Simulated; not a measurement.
Task: a ladder of methods at one geometry of C2H6SeSi, SMILES C=C[SiH2][SeH], with the program through its Python package. Give the script and its output. Level of theory (for the species named): r2scan0, def2-SVP basis, multiplicity 1. The script varies functional: r2scan0, lc_wpbe, revpbe, pbe0, lda.

```xyz
10

C    -1.0328    0.8605   -0.7340
C    -0.8785   -0.3709   -0.4106
Si    0.4250   -0.8383    0.7656
Se    2.5671   -0.2497   -0.0763
H    -1.8695    1.1531   -1.4620
H    -0.4711    1.7173   -0.3316
H    -1.4739   -1.1448   -0.8288
H     0.4589   -2.2763    0.9915
H     0.2474   -0.1297    2.1005
H     2.1106    1.2276   -0.0114
```

`c2h6sesi.py`:
```python
"""One geometry of C2H6SeSi, method by method."""

from pathlib import Path

import dft as az
import numpy as np

BASIS = "def2-SVP"

GEOMETRY = """
C    -1.03280    0.86050   -0.73400
C    -0.87850   -0.37090   -0.41060
Si    0.42500   -0.83830    0.76560
Se    2.56710   -0.24970   -0.07630
H    -1.86950    1.15310   -1.46200
H    -0.47110    1.71730   -0.33160
H    -1.47390   -1.14480   -0.82880
H     0.45890   -2.27630    0.99150
H     0.24740   -0.12970    2.10050
H     2.11060    1.22760   -0.01140
"""


def main() -> None:
    molecule = az.Crystal.molecule()
    for line in GEOMETRY.strip().splitlines():
        symbol, *xyz = line.split()
        molecule = molecule.atom(symbol, [float(v) for v in xyz])

    calc = (
        molecule.calculation()
        .basis(gaussian=BASIS)
        .accuracy("medium")
        .scf(lower_state_search="light")
    )

    print("functional    E (Ha)        dipole (D)   HOMO (eV)  LUMO (eV)")
    for name in ["r2scan0", "lc_wpbe", "revpbe", "pbe0", "lda"]:
        summary = calc.functional(name).forces().orbitals().run(threads=1, runs_dir="runs").report
        lines = Path(summary["orbitals_path"]).read_text().splitlines()
        field_of = lambda key: [line.split("=")[1].strip() for line in lines if line.startswith(key)]
        orbitals = [(27.211386 * float(e), s, float(n)) for e, s, n in zip(field_of("Ene="), field_of("Spin="), field_of("Occup="))]
        homo = max(e for e, _, n in orbitals if n > 0.5)
        lumo = min(e for e, _, n in orbitals if n < 0.5)
        dipole = 4.803205 * np.linalg.norm(summary["charge_distribution"]["dipole_moment_e_ang"])
        print(f"{name:10s} {summary['free_energy_ev'] / 27.211386246:14.6f} {dipole:9.3f} {homo:11.3f} {lumo:10.3f}")


if __name__ == "__main__":
    main()
```

```console
$ python c2h6sesi.py
functional    E (Ha)        dipole (D)   HOMO (eV)  LUMO (eV)
r2scan0      -2770.304392     2.070      -6.853     -0.821
lc_wpbe      -2769.929505     2.099      -9.331      1.387
revpbe       -2770.124101     1.834      -5.436     -1.724
pbe0         -2769.901630     1.983      -6.656     -0.881
lda          -2765.051930     1.897      -5.553     -2.005
```

Caveats:
- The settings weren't tested for convergence.
- The geometry is a force-field or estimated start, not a minimum of this method, and the basis set is short of its limit. A lower total doesn't mark the better method: functionals have no common bound, and MP2 and coupled cluster aren't variational.
- Levels such as HOMO and LUMO are orbital energies: with these approximate functionals they aren't the ionisation energy and electron affinity, and their gap isn't the fundamental gap.
- Timing: 21 s on 1 thread of Arm Neoverse V2, with other jobs on the host, peak memory 0.32 GiB.

(Lines on the test bed's own set-up are left out of the output.)
